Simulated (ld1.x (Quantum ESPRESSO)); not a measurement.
# An ultrasoft potential for oxygen, from input to tests

Task: generate the file, and judge it by its errors in other configurations, its logarithmic derivatives, its ghosts and its cutoff.

The numbers are computed with ld1.x (Quantum ESPRESSO) 7.5 (PBE, scalar-relativistic, spin-unpolarised reference atom).

## Step 1: Settings

The settings as typed:

* element: oxygen (O, Z = 8)
* type: ultrasoft
* frozen core: [He]
* valence charge: 6
* reference configuration: 2s2 2p4
* partial waves: 2s (bound): rcut 0.65, rcutus 0.80 bohr; 2s channel at -1.3 Ry: rcut 0.65, rcutus 0.80 bohr; 2p (bound): rcut 1.80, rcutus 1.95 bohr; 2p channel at 0.2 Ry: rcut 1.80, rcutus 1.95 bohr; 3d channel at -0.15 Ry: rcut 1.75, rcutus 2.05 bohr; 3d channel at 1.55 Ry: rcut 1.75, rcutus 2.05 bohr
* local potential: all-electron potential smoothed inside 1.95 bohr (lloc = -1)
* core correction: Bessel-smoothed model core, default radius (core density twice the valence density)
* augmentation charge: PSQ, radius 0.55 bohr

The nodes and maxima of the atom's own shells, from an earlier all-electron run, set the scale for the radii.

All-electron outer shells of the reference configuration (PBE, scalar-relativistic, ld1.x):

```tsv
shell	level (eV)	outermost node (bohr)	outermost maximum (bohr)
1s	-514.70	–	0.13
2s	-23.96	0.28	0.87
2p	-9.03	–	0.82
```

## Step 2: The generation run

Input file O.in:

```
 &input
   title='O', zed=8., rel=1, dft='PBE', iswitch=3,
   config='[He] 2s2 2p4 3d-2',
   nld=3, rlderiv=2.25, eminld=-4.0, emaxld=5.0, deld=0.02
 /
 &inputp
   pseudotype=3, tm=.true., lloc=-1, rcloc=1.95,
   nlcc=.true., new_core_ps=.true.,
   which_augfun='PSQ', rmatch_augfun=0.55,
   file_pseudopw='O.UPF', file_wfcaegen='ae.wfc', file_wfcncgen='nc.wfc', file_beta='beta', file_chi='chi', file_wfcusgen='us.wfc'
 /
6
2S  1  0   2.00   0.00  0.65  0.80  0.0
2S  1  0   0.00  -1.30  0.65  0.80  0.0
2P  2  1   4.00   0.00  1.80  1.95  0.0
2P  2  1   0.00   0.20  1.80  1.95  0.0
3D  3  2  -2.00  -0.15  1.75  2.05  0.0
3D  3  2  -2.00   1.55  1.75  2.05  0.0
 &test
   configts(1)='2s2 2p4'
 /
```

The run is started by

```console
$ ld1.x < O.in > O.out
```

Output in O.out (without the banner and most projector matrices):

```text
     Program LD1 v.7.5
     --------------------------- All-electron run ----------------------------

     O
     scalar relativistic calculation

     atomic number is  8.00
     dft =PBE   lsd =0 sic =0 latt =0  beta=0.20 tr2=1.0E-14
     Exchange-correlation= PBE
                           (   1   4   3   4   0   0   0)
     mesh =1095 r(mesh) =  99.04343 a.u. xmin = -7.00 dx = 0.01250
     1 Ry =  13.60569312 eV, c = 137.03599908

     n l     nl                  e(Ry)          e(Ha)          e(eV)
     1 0     1S 1( 2.00)       -37.8295       -18.9148      -514.6969
     2 0     2S 1( 2.00)        -1.7611        -0.8806       -23.9616
     2 1     2P 1( 4.00)        -0.6637        -0.3319        -9.0308

     final scf error:  9.7E-15 reached in  23 iterations

     Etot =    -150.004152 Ry,     -75.002076 Ha,   -2040.910458 eV

     Ekin =     149.791567 Ry,      74.895784 Ha,    2038.018097 eV
     Encl =    -356.113718 Ry,    -178.056859 Ha,   -4845.173959 eV
     Eh   =      72.868749 Ry,      36.434374 Ha,     991.429835 eV
     Exc  =     -16.550750 Ry,      -8.275375 Ha,    -225.184431 eV

     normalization and overlap integrals

     s(1S/1S) =  1.000000  <r> =   0.1995  <r2> =    0.0538  r(max) =   0.1298
     s(2S/2S) =  1.000000  <r> =   1.1394  <r2> =    1.5805  r(max) =   0.8677
     s(2P/2P) =  1.000000  <r> =   1.2657  <r2> =    2.1375  r(max) =   0.8151

     ------------------------ End of All-electron run ------------------------

     --------------------- Generating US pseudopotential ---------------------

      Generating local potential from pseudized AE potential:
      Matching radius rcloc =   1.9500

      Local pseudo, rcloc= 1.955 Estimated cut-off energy=     6.49 Ry

      Computing core charge for nlcc:

       r > 0.34 : true rho core
      Core charge pseudized with two Bessel functions
      Integrated core pseudo-charge :   1.36
      Wfc-us  2S rcutus= 0.795  Estimated cut-off energy=    68.82 Ry
      Wfc-us  2S rcutus= 0.795  Estimated cut-off energy=    69.52 Ry
      Wfc-us  2P rcutus= 1.955  Estimated cut-off energy=    21.05 Ry
      Wfc-us  2P rcutus= 1.955  Estimated cut-off energy=    36.81 Ry
      Wfc-us  3D rcutus= 2.056  Estimated cut-off energy=    23.77 Ry
      Wfc-us  3D rcutus= 2.056  Estimated cut-off energy=    25.48 Ry

     Q pseudized with Bessel functions
     Expected ecutrho=    1138.7776 due to l1=  2   l2=  2

     ------------------- End of pseudopotential generation -------------------

     [... the all-electron block is printed once more ...]


     Computing logarithmic derivative in   2.25766
     Computing logarithmic derivative in   2.25766
     Computing the partial wave expansion
     R is outside the sphere for l=    0 j= 0.00
     R is outside the sphere for l=    0 j= 0.00
     R is outside the sphere for l=    1 j= 0.00
     R is outside the sphere for l=    1 j= 0.00
     R is outside the sphere for l=    2 j= 0.00
     R is outside the sphere for l=    2 j= 0.00

     ---------------------- Testing the pseudopotential ----------------------

     O
     scalar relativistic calculation

     atomic number is  8.00   valence charge is  6.00
     dft =PBE   lsd =0 sic =0 latt =0  beta=0.20 tr2=1.0E-14
     mesh =1095 r(mesh) =  99.04343 xmin = -7.00 dx = 0.01250

     n l     nl             e AE (Ry)        e PS (Ry)    De AE-PS (Ry)
     1 0     2S   1( 2.00)       -1.76114       -1.76114       -0.00000
     2 1     2P   1( 4.00)       -0.66375       -0.66375        0.00000

     eps = 1.2E-15  iter =  3

     Etot =    -150.004152 Ry,     -75.002076 Ha,   -2040.910458 eV
     Etotps =   -36.301832 Ry,     -18.150916 Ha,    -493.911582 eV

     Ekin =       9.232778 Ry,       4.616389 Ha,     125.618347 eV
     Encl =     -60.156933 Ry,     -30.078466 Ha,    -818.476764 eV
     Ehrt =      27.343194 Ry,      13.671597 Ha,     372.023106 eV
     Ecxc =     -11.523975 Ry,      -5.761988 Ha,    -156.791669 eV
     (Ecc =      -4.537849 Ry,      -2.268925 Ha,     -61.740583 eV)
     Epseu=      -1.196896 Ry,      -0.598448 Ha,     -16.284602 eV

     ---------------------- End of pseudopotential test ----------------------
```

It took 0.85 s on 1 thread of Neoverse-V2, shared host. This counts the later configuration tests of the new file too.

Partial waves on a coarse radial grid (AE all-electron, PS pseudo):

```tsv
r (bohr)	2s AE	2s PS
0.103	-0.4216	0.1490
0.205	-0.2305	0.2980
0.308	0.1070	0.4490
0.410	0.4191	0.5947
0.513	0.6617	0.7295
0.615	0.8240	0.8407
0.718	0.9188	0.9200
0.820	0.9587	0.9587
0.923	0.9590	0.9590
1.025	0.9319	0.9319
1.128	0.8865	0.8865
1.230	0.8308	0.8308
1.332	0.7696	0.7696
1.435	0.7059	0.7059
1.538	0.6427	0.6427
1.640	0.5824	0.5824
1.743	0.5247	0.5247
1.845	0.4715	0.4715
1.948	0.4218	0.4218
2.050	0.3768	0.3768
2.153	0.3354	0.3354
2.255	0.2984	0.2984
2.358	0.2647	0.2647
2.460	0.2348	0.2348
2.562	0.2080	0.2080
2.665	0.1839	0.1839
```

## Step 3: Transferability test

Input file O.test.in:

```
 &input
   title='O', zed=8., rel=1, dft='PBE', iswitch=2,
   config='[He] 2s2 2p4 3d-2'
 /
 &test
   file_pseudo='O.UPF', nconf=8,
   configts(1)='2s2 2p4',
   configts(2)='2s2 2p3',
   configts(3)='2s2 2p2',
   configts(4)='2s2 2p1',
   configts(5)='2s0 2p6',
   configts(6)='2s2 2p4.3',
   configts(7)='2s2 2p3.5',
   configts(8)='2s1 2p5'
 /
```

The run is started by

```console
$ ld1.x < O.test.in > O.test.out
```

O.test.out, the pseudopotential blocks, each with the warnings that came before it:

```text
     ---------------------- Testing the pseudopotential ----------------------

     O
     scalar relativistic calculation

     atomic number is  8.00   valence charge is  6.00
     dft =PBE   lsd =0 sic =0 latt =0  beta=0.20 tr2=1.0E-14
     mesh =1095 r(mesh) =  99.04343 xmin = -7.00 dx = 0.01250

     n l     nl             e AE (Ry)        e PS (Ry)    De AE-PS (Ry)
     1 0     2S   1( 2.00)       -1.76114       -1.76114       -0.00000
     2 1     2P   1( 4.00)       -0.66375       -0.66375        0.00000

     eps = 1.2E-15  iter =  3

     Etot =    -150.004152 Ry,     -75.002076 Ha,   -2040.910457 eV
     Etotps =   -36.301832 Ry,     -18.150916 Ha,    -493.911582 eV

     Ekin =       9.232778 Ry,       4.616389 Ha,     125.618347 eV
     Encl =     -60.156933 Ry,     -30.078466 Ha,    -818.476764 eV
     Ehrt =      27.343194 Ry,      13.671597 Ha,     372.023106 eV
     Ecxc =     -11.523975 Ry,      -5.761988 Ha,    -156.791669 eV
     (Ecc =      -4.537849 Ry,      -2.268925 Ha,     -61.740583 eV)
     Epseu=      -1.196896 Ry,      -0.598448 Ha,     -16.284602 eV

     ---------------------- End of pseudopotential test ----------------------

     Warning: n=2, l=1 expected 0 nodes, found 1
     ---------------------- Testing the pseudopotential ----------------------

     O
     [...]
     n l     nl             e AE (Ry)        e PS (Ry)    De AE-PS (Ry)
     1 0     2S   1( 2.00)       -2.91523       -2.91765        0.00243
     2 1     2P   1( 3.00)       -1.79705       -1.79959        0.00254

     eps = 7.3E-15  iter = 13

     Etot =    -148.796508 Ry,     -74.398254 Ha,   -2024.479622 eV
     Etotps =   -35.093261 Ry,     -17.546631 Ha,    -477.468141 eV
     dEtot_ae =       1.207644 Ry
     dEtot_ps =       1.208571 Ry,   Delta E=      -0.000926 Ry

     [...]
     ---------------------- End of pseudopotential test ----------------------

     ---------------------- Testing the pseudopotential ----------------------

     O
     [...]
     n l     nl             e AE (Ry)        e PS (Ry)    De AE-PS (Ry)
     1 0     2S   1( 2.00)       -4.28836       -4.29866        0.01029  !
     2 1     2P   1( 2.00)       -3.17823       -3.19013        0.01190  !

     eps = 5.0E-15  iter = 12

     Etot =    -146.327963 Ry,     -73.163981 Ha,   -1990.893355 eV
     Etotps =   -32.618125 Ry,     -16.309063 Ha,    -443.792204 eV
     dEtot_ae =       3.676189 Ry
     dEtot_ps =       3.683706 Ry,   Delta E=      -0.007517 Ry

     [...]
     ---------------------- End of pseudopotential test ----------------------

     ---------------------- Testing the pseudopotential ----------------------

     O
     [...]
     n l     nl             e AE (Ry)        e PS (Ry)    De AE-PS (Ry)
     1 0     2S   1( 2.00)       -5.84242       -5.86624        0.02382  !
     2 1     2P   1( 1.00)       -4.77428       -4.80534        0.03105  !

     eps = 7.8E-15  iter = 15

     Etot =    -142.368669 Ry,     -71.184335 Ha,   -1937.024424 eV
     Etotps =   -28.638195 Ry,     -14.319098 Ha,    -389.642493 eV
     dEtot_ae =       7.635483 Ry
     dEtot_ps =       7.663637 Ry,   Delta E=      -0.028154 Ry

     [...]
     ---------------------- End of pseudopotential test ----------------------

     ---------------------- Testing the pseudopotential ----------------------

     O
     [...]
     n l     nl             e AE (Ry)        e PS (Ry)    De AE-PS (Ry)
     1 0     2S   1( 0.00)       -1.82640       -1.82304       -0.00337
     2 1     2P   1( 6.00)       -0.72363       -0.72352       -0.00011

     eps = 4.5E-16  iter =  7

     Etot =    -147.803835 Ry,     -73.901918 Ha,   -2010.973626 eV
     Etotps =   -34.104763 Ry,     -17.052382 Ha,    -464.018946 eV
     dEtot_ae =       2.200316 Ry
     dEtot_ps =       2.197068 Ry,   Delta E=       0.003248 Ry

     [...]
     ---------------------- End of pseudopotential test ----------------------

     ---------------------- Testing the pseudopotential ----------------------

     O
     [...]
     n l     nl             e AE (Ry)        e PS (Ry)    De AE-PS (Ry)
     1 0     2S   1( 2.00)       -1.46858       -1.46847       -0.00011
     2 1     2P   1( 4.30)       -0.38148       -0.38142       -0.00007

     eps = 3.7E-16  iter =  9

     Etot =    -150.160161 Ry,     -75.080080 Ha,   -2043.033064 eV
     Etotps =   -36.457838 Ry,     -18.228919 Ha,    -496.034150 eV
     dEtot_ae =      -0.156009 Ry
     dEtot_ps =      -0.156006 Ry,   Delta E=      -0.000003 Ry

     [...]
     ---------------------- End of pseudopotential test ----------------------

     ---------------------- Testing the pseudopotential ----------------------

     O
     [...]
     n l     nl             e AE (Ry)        e PS (Ry)    De AE-PS (Ry)
     1 0     2S   1( 2.00)       -2.30727       -2.30796        0.00069
     2 1     2P   1( 3.50)       -1.19639       -1.19706        0.00067

     eps = 2.8E-15  iter =  9

     Etot =    -149.542165 Ry,     -74.771082 Ha,   -2034.624804 eV
     Etotps =   -35.839690 Ry,     -17.919845 Ha,    -487.623824 eV
     dEtot_ae =       0.461987 Ry
     dEtot_ps =       0.462142 Ry,   Delta E=      -0.000155 Ry

     [...]
     ---------------------- End of pseudopotential test ----------------------

     ---------------------- Testing the pseudopotential ----------------------

     O
     [...]
     n l     nl             e AE (Ry)        e PS (Ry)    De AE-PS (Ry)
     1 0     2S   1( 1.00)       -1.79485       -1.79326       -0.00159
     2 1     2P   1( 5.00)       -0.69467       -0.69471        0.00003

     eps = 4.9E-15  iter =  7

     Etot =    -148.905333 Ry,     -74.452667 Ha,   -2025.960272 eV
     Etotps =   -35.203823 Ry,     -17.601911 Ha,    -478.972407 eV
     dEtot_ae =       1.098818 Ry
     dEtot_ps =       1.098009 Ry,   Delta E=       0.000809 Ry

     [...]
     ---------------------- End of pseudopotential test ----------------------
```

Excitation and ionisation energies from 2s2 2p4, with the error of the potential. A star marks tests that logged a warning.

```tsv
valence configuration	charge	ΔE all-electron (eV)	error AE − PS (meV)
2s2 2p3 *	+1	16.431	-13
2s2 2p2	+2	50.017	-102
2s2 2p1	+3	103.886	-383
2s0 2p6	0	29.937	+44
2s2 2p4.3	-0.3	-2.123	0.0
2s2 2p3.5	+0.5	6.286	-2.1
2s1 2p5	0	14.950	+11
```

## Step 4: Does it scatter like the atom?

Taken from the files of the generation run. The phase is arctan(r·u′/u) with u = r·R, unwrapped, with energies in Ry. A pole is an energy at which the radial function vanishes at the test radius. The pseudo phase is shifted by a multiple of π to meet the all-electron one at the reference energy. Levels narrower than the energy grid can be missing from the poles. Left out: s, where the overlap operator is not positive , so their phases aren't trusted. The last column is the largest difference on the grid between −1 and +1 Ry.

| channel | radius (bohr) | reference (Ry) | poles AE | poles PS | window around the reference with phases within 0.05 rad (Ry) | largest difference near zero (rad) |
| --- | --- | --- | --- | --- | --- | --- |
| p | 2.26 | -0.66 | -0.33 | -0.33 | the whole range | 0.000 |
| d | 2.26 | -0.15 | 4.33 | 4.34 | the whole range | 0.000 |

Phases (rad) along the scan:

```tsv
E (Ry)	p AE	p PS	d AE	d PS
-4.00	1.343	1.343	1.370	1.370
-3.52	1.326	1.327	1.360	1.360
-3.04	1.305	1.305	1.348	1.348
-2.56	1.275	1.275	1.333	1.333
-2.08	1.229	1.229	1.316	1.316
-1.60	1.142	1.142	1.294	1.294
-1.12	0.861	0.861	1.266	1.266
-0.64	-1.111	-1.111	1.229	1.229
-0.16	-1.663	-1.663	1.175	1.175
0.32	-1.813	-1.813	1.094	1.094
0.80	-1.934	-1.934	0.951	0.951
1.28	-2.099	-2.099	0.655	0.655
1.76	-2.416	-2.413	-0.015	-0.015
2.24	-3.117	-3.106	-0.808	-0.808
2.72	-3.910	-3.896	-1.196	-1.196
3.20	-4.284	-4.274	-1.376	-1.375
3.68	-4.458	-4.449	-1.479	-1.478
4.16	-4.555	-4.547	-1.550	-1.549
4.64	-4.620	-4.611	-1.606	-1.604
```

## Step 5: Cutoff and ghost test in a Bessel basis

This step uses the generator's waves and projectors in a separate script. Basis: spherical Bessel functions vanishing at 20 bohr, q² up to the cutoff; potential fixed at the reference.

No cutoffs are read. The overlap operator is not positive in s (lowest eigenvalue -7.248), so the test is not defined there. The ghost test is not conclusive.

## Step 6: Summary of results

```
                                                quantity                  value
                                                 cutoffs         not determined
                                            bound ghosts         not determined
                            largest test error (AE − PS)  -383 meV, for 2s2 2p1
largest phase difference near zero energy, channels read              0.000 rad
         lowest eigenvalue of the overlap (Bessel basis)             -7.248 (s)
               density cutoff estimated by the generator                1139 Ry
```

The overlap operator is not positive definite in s, so a plane-wave run would break down once the basis is large enough. By total energies transferability is poor: the largest error is 383 meV on 103.9 eV, for 2s2 2p1. That test lies far up in energy; among those under 40 eV, nearer to bonding, the largest error is 44 meV. No cutoffs are read. Ghosts could not be judged. Near zero energy the phases of the channels with partial waves that could be evaluated agree within 0.001 rad.
